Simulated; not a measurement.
# An O vacancy in perovskite BaTiO3, 39 atoms, charge +2, part 2 of 4

unnamed code, PAW.

## Step 3: Single point with HSE06

File in.yaml:

```yaml
crystal:
  lattice:
    - [7.940420, 0.000000, 0.000000]
    - [0.000000, 7.940420, 0.000000]
    - [0.000000, 0.000000, 7.940420]
  atoms:
    - { symbol: Ba, position: [0.997366, 0.997382, 0.002959] }
    - { symbol: Ba, position: [0.994938, 0.994948, 0.502123] }
    - { symbol: Ba, position: [0.998202, 0.508343, 0.002462] }
    - { symbol: Ba, position: [0.995938, 0.509078, 0.502180] }
    - { symbol: Ba, position: [0.508330, 0.998215, 0.002463] }
    - { symbol: Ba, position: [0.509065, 0.995946, 0.502181] }
    - { symbol: Ba, position: [0.507836, 0.507844, 0.002143] }
    - { symbol: Ba, position: [0.506769, 0.506777, 0.502920] }
    - { symbol: Ti, position: [0.255244, 0.255253, 0.229796] }
    - { symbol: Ti, position: [0.255537, 0.255551, 0.771219] }
    - { symbol: Ti, position: [0.257037, 0.758949, 0.262417] }
    - { symbol: Ti, position: [0.257228, 0.760515, 0.756861] }
    - { symbol: Ti, position: [0.758943, 0.257048, 0.262424] }
    - { symbol: Ti, position: [0.760503, 0.257237, 0.756861] }
    - { symbol: Ti, position: [0.757501, 0.757515, 0.254574] }
    - { symbol: Ti, position: [0.757702, 0.757713, 0.756445] }
    - { symbol: O, position: [0.250549, 0.250554, 0.000145] }
    - { symbol: O, position: [0.246517, 0.749285, 0.992847] }
    - { symbol: O, position: [0.247006, 0.748769, 0.495144] }
    - { symbol: O, position: [0.749268, 0.246535, 0.992843] }
    - { symbol: O, position: [0.748754, 0.247009, 0.495146] }
    - { symbol: O, position: [0.747382, 0.747386, 0.996335] }
    - { symbol: O, position: [0.747425, 0.747437, 0.495320] }
    - { symbol: O, position: [0.003154, 0.246599, 0.259927] }
    - { symbol: O, position: [0.001981, 0.245791, 0.738439] }
    - { symbol: O, position: [0.995056, 0.747711, 0.246863] }
    - { symbol: O, position: [0.994439, 0.747641, 0.748422] }
    - { symbol: O, position: [0.487754, 0.246320, 0.260818] }
    - { symbol: O, position: [0.486342, 0.245349, 0.735913] }
    - { symbol: O, position: [0.492736, 0.747662, 0.246626] }
    - { symbol: O, position: [0.493119, 0.747679, 0.748446] }
    - { symbol: O, position: [0.246583, 0.003163, 0.259919] }
    - { symbol: O, position: [0.245786, 0.001986, 0.738437] }
    - { symbol: O, position: [0.246307, 0.487769, 0.260808] }
    - { symbol: O, position: [0.245337, 0.486353, 0.735917] }
    - { symbol: O, position: [0.747698, 0.995066, 0.246859] }
    - { symbol: O, position: [0.747629, 0.994451, 0.748426] }
    - { symbol: O, position: [0.747647, 0.492744, 0.246632] }
    - { symbol: O, position: [0.747669, 0.493126, 0.748435] }
  symmetry: { detect: false }
kpoints:
  mp_grid: { grid: [1, 1, 1], shift: [0.25, 0.25, 0.25] }
hamiltonian:
  xc: hse06
total_charge: 2
scf:
  occupations: { method: fermi_dirac, width: 0.01 }
output:
  forces: true
  eigenvalues: true
  populations: true
  charged_corrections: { epsilon: 300 }
  eigenstates: { kpoints: [[0.25, 0.25, 0.25]], e_range: [-6.0, 6.0], localisation: true }
```

The run is started by

```
$ dft run in.yaml --threads 2 --pin off --max-ram 30400MiB --runs-dir r --events-out ev --progress --plain --backend cuda --devices 0, --max-vram 18GiB
```

The log of the run:

```text
Pseudopotentials: kind: paw
Functional definition: HSE06
  parameter a = 0.25
  parameter omega = 0.11/bohr
  exchange = pbe_x - a*pbe_x_sr(omega) + a*exact_x_sr(omega)
  correlation = pbe_c
Crystal: 39 atoms, lattice volume = 500.646 Å³
Basis set: ecut = 420 eV, 9795 PW (Γ), exchange–correlation on 108×108×108 points (8 copies of the dense FFT grid, shifted against one another)
Bands: 195, of which v1, the nominal top of the filled ones, is band 156 counted from 1 (155 counted from 0)
Symmetry: 1 space group operations
k-points: 1
Non-local potential: Ba, projectors of the file, l = 0: 3, l = 1: 2, l = 2: 2, l = 3: 2
Non-local potential: Ti, projectors of the file, l = 0: 3, l = 1: 2, l = 2: 3, l = 3: 1
Non-local potential: O, projectors of the file, l = 0: 2, l = 1: 2, l = 2: 1
PAW form: soft (Blöchl's): semilocal exchange-correlation on the pseudo side does not see the compensation charge
PAW frozen core: Ba, regenerated for the run's functional, and the local potential with it (the file was generated under x = pbe(κ = 0.804, μ = 0.2195149727645171), c = pbe(β = 0.06672455060314922))
PAW frozen core: Ti, regenerated for the run's functional, and the local potential with it (the file was generated under x = pbe(κ = 0.804, μ = 0.2195149727645171), c = pbe(β = 0.06672455060314922))
PAW frozen core: O, regenerated for the run's functional, and the local potential with it (the file was generated under x = pbe(κ = 0.804, μ = 0.2195149727645171), c = pbe(β = 0.06672455060314922))
PAW one-centre angular grid: Ba, 194 points (default); XC on 64 Gauss nodes
PAW one-centre angular grid: Ti, 590 points (default); XC on 64 Gauss nodes
PAW one-centre angular grid: O, 110 points (default); XC on 96 Gauss nodes
Initial density: superposition of atomic densities (neutral atoms scaled as one to the charged cell's electrons: chi_scale 0, normalization atom), corrected by the library's trained network
Initial wavefunctions: pseudopotential atomic-orbital guess
Functional: x = pbe(κ = 0.804, μ = 0.2195149727645171), c = pbe(β = 0.06672455060314922), warm-up for x = pbe(κ = 0.804, μ = 0.2195149727645171) + 0.25 (exact − pbe) at short range (hse, ω = 0.20786987370883472 Å⁻¹), c = pbe(β = 0.06672455060314922); HSE06 as pw.x's `hse` composes it (authors' and Libxc's form: `xc: wpbeh`)
SCF iter   1: F=—  HF=-80731.947718 eV  |F-HF|=—  |Δ(HF+E_count)|=         —  Δρ=1.24e-2  dr2=9.95e-1  ethr=1.77e-3  ⟨swp⟩=17.0  Hψ=989  notcnv=0
preconditioner: auto → none  [insulator: Δε(μ)=2.614 eV  Ē_g=11.842 eV  σ=0.010 eV  W_gap=1.00  n_scr=146 (ndim 8)  ℏωp=26.1 eV  f_vac=0.000  D(μ)=0.00/eV (n_scr^D=0)]
SCF iter   2: F=—  HF=-80731.777750 eV  |F-HF|=—  |Δ(HF+E_count)|=   1.70e-1  Δρ=5.70e-3  dr2=1.53e-1  ethr=3.19e-4  ⟨swp⟩=8.0  Hψ=575  notcnv=0  defer=2
SCF iter   3: F=—  HF=-80731.760600 eV  |F-HF|=—  |Δ(HF+E_count)|=   1.71e-2  Δρ=2.06e-3  dr2=2.58e-2  ethr=4.90e-5  ⟨swp⟩=7.0  Hψ=506  notcnv=0
iter 4 solved again at ethr=8.00e-7 eV; its pass at ethr=8.27e-6 eV (dr2=2.50e-3 eV) is discarded
SCF iter   4: F=—  HF=-80731.764373 eV  |F-HF|=—  |Δ(HF+E_count)|=   3.77e-3  Δρ=5.66e-4  dr2=2.56e-3  ethr=8.00e-7  ⟨swp⟩=3.0  Hψ=952  notcnv=0
SCF iter   5: F=-80731.764073 eV  HF=-80731.764143 eV  |F-HF|=7.03e-5  |Δ(HF+E_count)|=   2.30e-4  Δρ=2.10e-4  dr2=2.56e-4  ethr=8.00e-7  ⟨swp⟩=8.0  Hψ=545  notcnv=0
SCF 1 stopped early in 5 iterations: F = -80731.764073 eV  dr2 = 2.56e-4
Initial density: handed on by an earlier stage of this run
Initial wavefunctions: those handed on with the density
Functional: x = pbe(κ = 0.804, μ = 0.2195149727645171) + 0.25 (exact − pbe) at short range (hse, ω = 0.20786987370883472 Å⁻¹), c = pbe(β = 0.06672455060314922); HSE06 as pw.x's `hse` composes it (authors' and Libxc's form: `xc: wpbeh`)
Exchange kernel: α = 0.2500, screened, ω = 0.2079 Å⁻¹, Wigner–Seitz truncation, v(0) = 773.8032 eV·Å³, q-mesh 1×1×1, nearest image of the exchange supercell L = 7.94 Å, pair-density grid 40×40×40, without the augmentation charges, whose exchange is taken in its separable form (sized by the pseudopotential files, 54×54×54 at the most)
Frozen-core exchange: fock
SCF iter   1: F=—  HF=-80764.772577 eV  |F-HF|=—  |Δ(HF+E_count)|=         —  Δρ=2.78e-2  dr2=5.85e0  ethr=8.20e-7  ⟨swp⟩=16.0  Hψ=1226  notcnv=0
preconditioner: auto → none  [insulator: Δε(μ)=4.660 eV  Ē_g=14.771 eV  σ=0.010 eV  W_gap=1.00  n_scr=146 (ndim 8)  ℏωp=26.1 eV  f_vac=0.008  D(μ)=0.00/eV (n_scr^D=0)]
SCF iter   2: F=—  HF=-80764.491822 eV  |F-HF|=—  |Δ(HF+E_count)|=   2.81e-1  Δρ=3.31e-2  dr2=6.06e0  ethr=8.20e-7  ⟨swp⟩=12.0  Hψ=1192  notcnv=0
SCF iter   3: F=—  HF=-80763.329340 eV  |F-HF|=—  |Δ(HF+E_count)|=    1.16e0  Δρ=4.30e-3  dr2=1.27e-1  ethr=8.20e-7  ⟨swp⟩=10.0  Hψ=1069  notcnv=0
SCF iter   4: F=—  HF=-80763.522703 eV  |F-HF|=—  |Δ(HF+E_count)|=   1.93e-1  Δρ=3.22e-3  dr2=7.66e-2  ethr=8.20e-7  ⟨swp⟩=6.0  Hψ=878  notcnv=0
SCF iter   5: F=—  HF=-80763.507742 eV  |F-HF|=—  |Δ(HF+E_count)|=   1.50e-2  Δρ=1.44e-3  dr2=1.79e-2  ethr=8.20e-7  ⟨swp⟩=6.0  Hψ=737  notcnv=0
SCF iter   6: F=—  HF=-80763.505023 eV  |F-HF|=—  |Δ(HF+E_count)|=   2.72e-3  Δρ=5.73e-4  dr2=1.04e-3  ethr=8.20e-7  ⟨swp⟩=5.0  Hψ=610  notcnv=0
SCF iter   7: F=—  HF=-80763.508249 eV  |F-HF|=—  |Δ(HF+E_count)|=   3.23e-3  Δρ=5.12e-4  dr2=1.24e-3  ethr=2.23e-7  ⟨swp⟩=5.0  Hψ=610  notcnv=0
SCF iter   8: F=—  HF=-80763.507984 eV  |F-HF|=—  |Δ(HF+E_count)|=   2.65e-4  Δρ=1.31e-4  dr2=1.16e-4  ethr=2.23e-7  ⟨swp⟩=5.0  Hψ=524  notcnv=0
SCF iter   9: F=-80763.507962 eV  HF=-80763.507965 eV  |F-HF|=2.55e-6  |Δ(HF+E_count)|=   1.91e-5  Δρ=4.93e-5  dr2=2.00e-5  ethr=3.22e-8  ⟨swp⟩=4.0  Hψ=366  notcnv=0
SCF 2 stopped early in 9 iterations: F = -80763.507962 eV  dr2 = 2.00e-5
  Residual-converged pass: ⟨swp⟩=4.0  Hψ=663  notcnv=0  max |occ|·‖R‖ = 5.6e-6 eV (tolerance 6.7e-6 eV)  dr2=2.01e-5  dr2_onsite=8.99e-7  max |Δocc| = 0.0e0
[... from here the SCF cycle lines were not kept, up to the last twenty ...]
hybrid outer 1: dexx = +2.269e-1 eV, tail = 3.98e-4 eV
SCF iter   1: F=—  HF=-80763.502171 eV  |F-HF|=—  |Δ(HF+E_count)|=         —  Δρ=7.14e-5  dr2=1.90e-5  ethr=6.37e-7  ⟨swp⟩=6.0  Hψ=455  notcnv=0
preconditioner: auto → none  [insulator: Δε(μ)=4.067 eV  Ē_g=14.099 eV  σ=0.010 eV  W_gap=1.00  n_scr=146 (ndim 8)  ℏωp=26.1 eV  f_vac=0.009  D(μ)=0.00/eV (n_scr^D=0)]
SCF iter   2: F=—  HF=-80763.502180 eV  |F-HF|=—  |Δ(HF+E_count)|=   9.14e-6  Δρ=3.01e-5  dr2=5.12e-6  ethr=4.35e-9  ⟨swp⟩=5.0  Hψ=591  notcnv=0
SCF iter   3: F=—  HF=-80763.502187 eV  |F-HF|=—  |Δ(HF+E_count)|=   7.05e-6  Δρ=2.03e-5  dr2=3.33e-6  ethr=1.28e-9  ⟨swp⟩=6.0  Hψ=512  notcnv=0
SCF iter   4: F=—  HF=-80763.502187 eV  |F-HF|=—  |Δ(HF+E_count)|=   3.46e-7  Δρ=2.25e-5  dr2=5.01e-6  ethr=1.02e-9  ⟨swp⟩=4.0  Hψ=444  notcnv=0
SCF iter   5: F=—  HF=-80763.502187 eV  |F-HF|=—  |Δ(HF+E_count)|=   8.38e-7  Δρ=1.04e-5  dr2=1.16e-6  ethr=1.02e-9  ⟨swp⟩=2.0  Hψ=351  notcnv=0
SCF iter   6: F=—  HF=-80763.502186 eV  |F-HF|=—  |Δ(HF+E_count)|=   1.82e-7  Δρ=2.36e-6  dr2=7.49e-8  ethr=3.23e-10  ⟨swp⟩=4.0  Hψ=376  notcnv=0
SCF iter   7: F=—  HF=-80763.502187 eV  |F-HF|=—  |Δ(HF+E_count)|=   2.20e-7  Δρ=3.91e-6  dr2=8.58e-8  ethr=1.62e-11  ⟨swp⟩=6.0  Hψ=694  notcnv=0
SCF iter   8: F=-80763.502187 eV  HF=-80763.502187 eV  |F-HF|=1.69e-9  |Δ(HF+E_count)|=   1.89e-8  Δρ=7.74e-7  dr2=3.07e-9  ethr=1.62e-11  ⟨swp⟩=4.0  Hψ=405  notcnv=0
SCF 3 converged in 8 iterations: F = -80763.502187 eV  dr2 = 3.07e-9
  Residual-converged pass: ⟨swp⟩=3.0  Hψ=481  notcnv=0  max |occ|·‖R‖ = 1.3e-6 eV (tolerance 2.0e-6 eV)  dr2=2.92e-9  dr2_onsite=2.75e-10  max |Δocc| = 0.0e0
hybrid outer 2: dexx = +7.937e-6 eV, tail = 6.72e-8 eV, Δε = 2.07e-3 eV (about 3.19e-5 eV left of the loop's levels), ΔF = 4.67e-3 eV/Å (tail 4.92e-4)
NSCF: frozen V_eff on 1 k-points
hybrid SCF converged: 2 outer / 17 inner (+5 warm-up), last move |dexx| = 7.94e-6 eV, tail = 6.72e-8 eV
Stability not checked: this state was not tested for a lower state beside it, because the functional holds exact exchange (a hybrid, or Hartree-Fock), whose exchange loop this test does not read (fock_operator; see scf.lower_state_search)
Free energy (F): -80763.502187 eV
Harris-Foulkes:  -80763.502187 eV  (|F-HF|=1.69e-9)
Internal energy: -80763.502187 eV  (E = F + TS)
E sigma→0 (E₀):  -80763.502187 eV
Fermi energy:    11.309832 eV
--- Per-component energies (eV) ---
  E_band       = -1733.581410
  E_kinetic    = 7598.351403
  E_local      = -16749.011444  (includes V_loc(G=0)·N_el)
  E_nonlocal   = 1524.972021
  E_hartree    = 6590.525737
  E_xc         = -3092.807757
  E_vxc        = -3402.864172  (∫ρ·V_xc dr)
  E_exx        = -915.044925  (= α·E_x^exact, valence–valence)
  E_paw        = -53664.207196  (= ΣΔE_a)
  E_vpaw       = -2056.045118  (= ΣTr[D̂ρ^β])
  E_aug_tail   = 0.055978  (compensation charges beyond the density's cutoff)
  E_ewald      = -22053.161473
  E_core_change = -3.174499  (= ΣΔE_core)
  E_smearing   = -0.000000  (= −TS)
  E_closure    = -0.000032  (closes the sum)
  E_deformation_potential = 44.025887  (in the stress; not in F)
  Σ components = -80763.502187   (vs F -80763.502187, Δ=-2.91e-11)
--- Forces (eV/Å), atoms counted from 1 ---
  atom   1  Ba    -0.00458795    -0.00497836    -0.00653310
  atom   2  Ba     0.01053238     0.01029091    -0.00648137
  atom   3  Ba    -0.00453306    -0.00991212    -0.00938487
  atom   4  Ba     0.00748743    -0.02472721     0.00037019
  atom   5  Ba    -0.00992492    -0.00466552    -0.00951242
  atom   6  Ba    -0.02485745     0.00749829     0.00032590
  atom   7  Ba    -0.01949752    -0.01939195    -0.00676058
  atom   8  Ba    -0.01215693    -0.01188744    -0.01628245
  atom   9  Ti     0.09303709     0.09302243    -0.25992085
  atom  10  Ti     0.09595506     0.09549548     0.19822896
  atom  11  Ti     0.09528585     0.03190140     0.10844562
  atom  12  Ti     0.08501103     0.03553681     0.06821775
  atom  13  Ti     0.03155185     0.09547326     0.10825786
  atom  14  Ti     0.03521345     0.08510283     0.06811777
  atom  15  Ti     0.06795573     0.06767168     0.05632503
  atom  16  Ti     0.07635558     0.07636926     0.03670608
  atom  17  O      0.01158983     0.01179166     0.01530113
  atom  18  O      0.03981709     0.03374935    -0.15275705
  atom  19  O      0.03224822     0.03197202    -0.17412690
  atom  20  O      0.03405814     0.03956129    -0.15238601
  atom  21  O      0.03239764     0.03239141    -0.17431459
  atom  22  O      0.03444725     0.03461725    -0.08416303
  atom  23  O      0.03369006     0.03377577    -0.10136858
  atom  24  O      0.00483207     0.02796626     0.00717761
  atom  25  O     -0.00532774     0.03721041     0.04706780
  atom  26  O     -0.11563285     0.03888223     0.03264354
  atom  27  O     -0.12091331     0.03768845     0.03074833
  atom  28  O     -0.24466843     0.03894418    -0.01315316
  atom  29  O     -0.24702358     0.04815563     0.05615950
  atom  30  O     -0.16110232     0.04139408     0.04846545
  atom  31  O     -0.16262155     0.04070094     0.03748144
  atom  32  O      0.02817681     0.00525068     0.00738633
  atom  33  O      0.03699030    -0.00507353     0.04718137
  atom  34  O      0.03910764    -0.24467704    -0.01296804
  atom  35  O      0.04818422    -0.24683442     0.05607663
  atom  36  O      0.03905416    -0.11525105     0.03272702
  atom  37  O      0.03775204    -0.12107279     0.03064614
  atom  38  O      0.04164170    -0.16117851     0.04839489
  atom  39  O      0.04084097    -0.16242888     0.03782480
  max |Σ_I F_I| component: 3.66e-4 eV/Å
--- Charged-cell corrections in eV (Makov–Payne, q = +2.000 e, ε = 300.000) ---
  F (periodic)     = -80763.502187  (uncorrected; the corrections below are reported, never added to it)
  E_corr1          = +0.034302  (monopole, q²α_M/2εL)
  F Makov-Payne    = -80763.467884  (F + E_corr1; no measured alignment; for a localised charge, not one spread in a band: unchecked)
--- Band table (eV) ---
  k-point 0: bands = ["-51.2178", "-51.1811", "-51.1066", "-51.1065", "-51.0914", "-51.0913", "-51.0182", "-50.9812", "-26.1387", "-26.0412", "-25.8314", "-25.8313", "-25.8010", "-25.8006", "-25.7739", "-25.7738", "-25.7367", "-25.7362", "-25.7244", "-25.7242", "-25.7222", "-25.7218", "-25.7187", "-25.7182", "-25.7125", "-25.7121", "-25.6634", "-25.6564", "-25.6548", "-25.6246", "-25.6230", "-25.6121", "-16.2655", "-16.1654", "-16.1575", "-16.1203", "-16.0860", "-16.0346", "-16.0205", "-15.9518", "-9.8243", "-9.0558", "-9.0280", "-8.9735", "-8.8841", "-8.7299", "-8.6866", "-8.5962", "-8.3216", "-8.3025", "-8.2619", "-8.2606", "-8.2451", "-8.1927", "-8.1758", "-8.1649", "-8.1500", "-8.1291", "-8.1219", "-8.0781", "-8.0777", "-8.0626", "-8.0399", "-1.1680", "-1.1441", "-0.8564", "-0.7507", "-0.6731", "-0.6385", "-0.6356", "-0.5952", "-0.5651", "-0.5241", "-0.4955", "-0.4576", "-0.4242", "-0.4108", "-0.3793", "-0.3472", "-0.3057", "-0.1854", "-0.1602", "-0.1087", "-0.0991", "-0.0733", "-0.0127", "-0.0086", "4.5992", "5.0336", "5.0987", "5.1125", "5.2298", "5.2865", "5.3236", "5.3916", "5.4621", "5.5217", "5.6032", "5.6476", "5.6528", "5.6746", "5.7303", "5.9535", "6.2722", "6.2823", "6.3362", "6.4382", "6.4756", "6.5087", "6.5808", "6.6256", "6.6517", "6.7212", "6.7377", "6.7565", "6.8093", "6.8253", "6.9148", "6.9206", "6.9935", "7.0685", "7.1226", "7.1282", "7.1702", "7.2222", "7.3164", "7.3864", "7.4505", "7.6018", "7.6461", "7.7070", "7.7998", "7.9359", "8.0845", "8.1210", "8.1496", "8.2637", "8.2909", "8.3936", "8.4085", "8.4405", "8.5009", "8.5225", "8.5905", "8.5953", "8.6295", "8.6389", "8.6964", "8.7285", "8.8154", "8.8487", "8.9171", "9.1620", "9.1814", "9.2580", "9.2755", "13.3426", "13.5978", "13.6840", "13.7624", "13.8161", "13.8246", "13.8774", "14.3381", "14.4444", "14.6647", "14.7046", "14.7299", "14.7916", "14.8038", "14.8078", "14.8637", "14.8856", "14.9111", "14.9411", "15.2300", "15.2370", "15.2888", "15.3749", "15.4316", "15.4349", "15.8301", "16.0761", "16.1598", "16.1775", "16.1965", "16.4448", "16.7302", "16.7984", "17.0847", "17.1569", "17.3067", "17.7168", "17.7526", "17.9677"]
--- Löwdin populations: 39 sites ---
  site symbol       q [e]
     0     Ba      8.2075
     1     Ba      8.2119
     2     Ba      8.2088
     3     Ba      8.2141
     4     Ba      8.2088
     5     Ba      8.2141
     6     Ba      8.2084
     7     Ba      8.2143
     8     Ti     10.6234
     9     Ti     10.6252
    10     Ti     10.5800
    11     Ti     10.5792
    12     Ti     10.5801
    13     Ti     10.5792
    14     Ti     10.5950
    15     Ti     10.5980
    16      O      6.7486
    17      O      6.9229
    18      O      6.8812
    19      O      6.9229
    20      O      6.8812
    21      O      6.9346
    22      O      6.9432
    23      O      6.9249
    24      O      6.9187
    25      O      6.9225
    26      O      6.9196
    27      O      6.9092
    28      O      6.9108
    29      O      6.9168
    30      O      6.9170
    31      O      6.9249
    32      O      6.9187
    33      O      6.9092
    34      O      6.9108
    35      O      6.9225
    36      O      6.9196
    37      O      6.9168
    38      O      6.9170
  spilling = 0.008456 (of n_electrons = 312.000000)
```

Wall time 44 s (1 × NVIDIA H100 80GB HBM3 with 2 threads of AMD EPYC 7R13, shared host); peak host memory 1.8 GiB.

At the single k point (¼, ¼, ¼) the filled levels end at 9.275 eV and the empty ones begin at 13.343 eV, a spacing of 4.07 eV.

Frontier states and how far they spread:

```tsv
level (eV)	spin	filling	atoms sharing it	main element	its share	largest atom
-0.36	both	2.00	21.6	O	0.90	–
-0.11	both	2.00	22.8	O	0.95	–
-0.09	both	2.00	14.9	O	0.95	O23 (0.11)
-0.02	both	2.00	18.6	O	0.96	–
0.00	both	2.00	17.6	O	0.96	–
4.07	both	0.00	7.9	Ti	0.67	Ti9 (0.25)
4.32	both	0.00	8.3	Ti	0.75	Ti9 (0.23)
4.41	both	0.00	10.0	Ti	0.69	Ti9 (0.20)
```

The largest force by HSE06 is 0.29 eV/Å, on Ti9: the geometry is not this level's minimum.

[end of part 2 of 4]
